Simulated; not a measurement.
# Cu3Sb2: one candidate of a structure search, part 4 of 4

The task: take a trial cell of Cu3Sb2 to zero force and stress.

DFT PBE, scalar-relativistic, plane waves, PAW.

## Step 5: Final relaxation

The end of the coarse run is made exact in the group found at a tolerance of 0.06 Å and reduced to its primitive cell.

input.yaml reads:

```yaml
crystal:
  lattice:
    - [4.8728230299, 0.0, 0.0]
    - [-2.436411515, 4.2199885321, 0.0]
    - [0.0, 0.0, 5.2891992213]
  atoms:
    - { symbol: Cu, position: [0.3333333333, 0.6666666667, 0.0] }
    - { symbol: Cu, position: [0.6666666667, 0.3333333333, 0.0] }
    - { symbol: Cu, position: [0.0, 0.0, 0.0] }
    - { symbol: Sb, position: [0.3333333333, 0.6666666667, 0.5] }
    - { symbol: Sb, position: [0.6666666667, 0.3333333333, 0.5] }
basis:
  ecutwfc: 420
kpoints:
  mp_grid: { grid: [12, 12, 8] }
hamiltonian:
  xc: pbe
scf:
  occupations: { method: gaussian, width: 0.1 }
output:
  forces: true
  stress: true
  eigenvalues: true
  write_density: true
  write_potential: true
  elf: true
  volumetric_format: npy
relax:
  adjacent_minimum: "off"
  f_tol: 0.01
  max_steps: 80
  cell: { stress_tol: 0.05 }
```

The run is started by

```bash
dft run input.yaml --threads 1 --pin off --max-ram 2048MiB --backend cpu --events-out ev --progress --plain --runs-dir out
```

The log of the run, cut to the lines that bear on the results:

```text
Warning: RAYON_NUM_THREADS=1 ignored (pool sized by the plan → 1); use --threads N
[...]
Pseudopotentials: kind: paw
Pseudopotential: Cu, paw, valence charge 19, recommended cutoff 420 eV (normal), Cu.paw
Pseudopotential: Sb, paw, valence charge 15, recommended cutoff 420 eV (normal), Sb.paw
Functional definition: PBE
[...]
Crystal: 5 atoms, lattice volume = 108.763 Å³
[...]
  cell:  # Å, volume = 108.5652 Å³
    - [4.853290234038785, 2.8751842690177448e-11, 0.0]
    - [-2.426645117044292, 4.203072634602136, 0.0]
    - [0.0, 0.0, 5.322156052067505]
  atoms:
    - { symbol: Cu, position: [0.33333333333333326, 0.6666666666666665, 0.0] }
    - { symbol: Cu, position: [0.6666666666666666, 0.3333333333333333, 0.0] }
    - { symbol: Cu, position: [1.3898730577230715e-34, 1.9168075232770482e-34, 0.0] }
    - { symbol: Sb, position: [0.33333333333333326, 0.6666666666666665, 0.5] }
    - { symbol: Sb, position: [0.6666666666666666, 0.3333333333333333, 0.5] }
```

Run time: 3.3 min. Hardware: 1 thread of Arm Neoverse V1, shared host; peak memory 0.65 GiB.

The steps of the relaxation:

```
step  energy from step 1 (eV/cell)  largest force component (eV/Å)  pressure (GPa)  volume (Å³)
   1                        0.0000                          0.0000           -0.08       108.76
   2                       -0.0019                          0.0000            0.09       108.43
   3                       -0.0019                          0.0000           -0.14       108.83
   4                       -0.0022                          0.0000            0.01       108.57
   5                       -0.0021                          0.0000            0.01       108.57
```

Step 1 is the start. Step 5 repeats the geometry before it on a plane-wave basis chosen anew for that cell, so its energy need not be comparable with the rows above.

|  | before | after | change |
| --- | --- | --- | --- |
| a (Å) | 4.873 | 4.853 | -0.4 % |
| b (Å) | 4.873 | 4.853 | -0.4 % |
| c (Å) | 5.289 | 5.322 | +0.6 % |
| volume (Å³/atom) | 21.75 | 21.71 | -0.2 % |
| shortest distance (Å) | 2.645 | 2.661 | +0.6 % |
| space group (0.01 Å) | P6/mmm | P6/mmm | same |

The run keeps the 24 symmetry operations of the start, so it could not have lowered the symmetry.

Density in a lattice plane of the grid's cell (edges 4.85 and 5.32 Å, at 0.333 of the third edge), which holds Cu and Sb.

Ten even steps from ' ' (0.07 e/Å³) to '@' (60.73 e/Å³):
```
                          ::==++::          
                            ....            
                                            
                                            
                                            
                                            
                                            
                                            
                          ..::::..          
                          ..::--::          
                          ..::::..          
                                            
                                            
                                            
                                            
                                            
                                            
                            ....            
                          ::==++::          
                          --%%@@==..        
```
Columns run along the first of these edges and rows up along the second, over one cell in 22 and 20 even steps from the bottom left corner. Atoms in the plane (fractional): Cu at (0.67, 0.00), Sb at (0.67, 0.50).

ELF in the same plane.

Ten even steps from '0' (0.00) to '9' (0.90):
```
2222222222112477532122
2222222222112233221122
2222222222211111111122
1111111111222222222221
1111111112234555544321
1111111112445544555432
2222222223444333344443
3333333344443211123444
4444444445432000013444
4444444455431000012445
4444444445432000013444
3333333344443211123444
2222222223444333344443
1111111112445544555432
1111111112234555544321
1111111111222222222221
2222222222211111111122
2222222222112233221122
2222222222112477532122
2222222222123699732122
```
Columns run along the first of these edges and rows up along the second, over one cell in 22 and 20 even steps from the bottom left corner. Atoms in the plane (fractional): Cu at (0.67, 0.00), Sb at (0.67, 0.50).

Both are smooth fields of the valence electrons: close to the nuclei they are not physical.

Maxima of ELF outside the ion cores: 0.58 on the Sb–Sb line, 1.4 Å from Sb; 0.51 on the Sb–Cu line, 1.3 Å from Sb.

## Step 6: What came out

What follows sums up all 4 parts. Changes of volume or cell count from the first structure of part 1.

| quantity | value |
| --- | --- |
| symmetry at the end (tolerance 0.05 Å) | space group P6/mmm (No. 191) |
| conventional cell | a = 4.853 Å, b = 4.853 Å, c = 5.322 Å, α = 90.00°, β = 90.00°, γ = 120.00° |
| volume | 21.71 Å³/atom |
| energy over the elements | +0.52 eV/atom |
| gap on the mesh | none (metal) |

What this shows: The space group P6/mmm (No. 191) is kept, and the volume per atom shrinks by 6.7 % from the first guess. With a positive formation energy it can't be a ground state. No finished test with a distortion of lower symmetry is shown, so the end may be a saddle point. Spin-orbit coupling is left out for Sb.
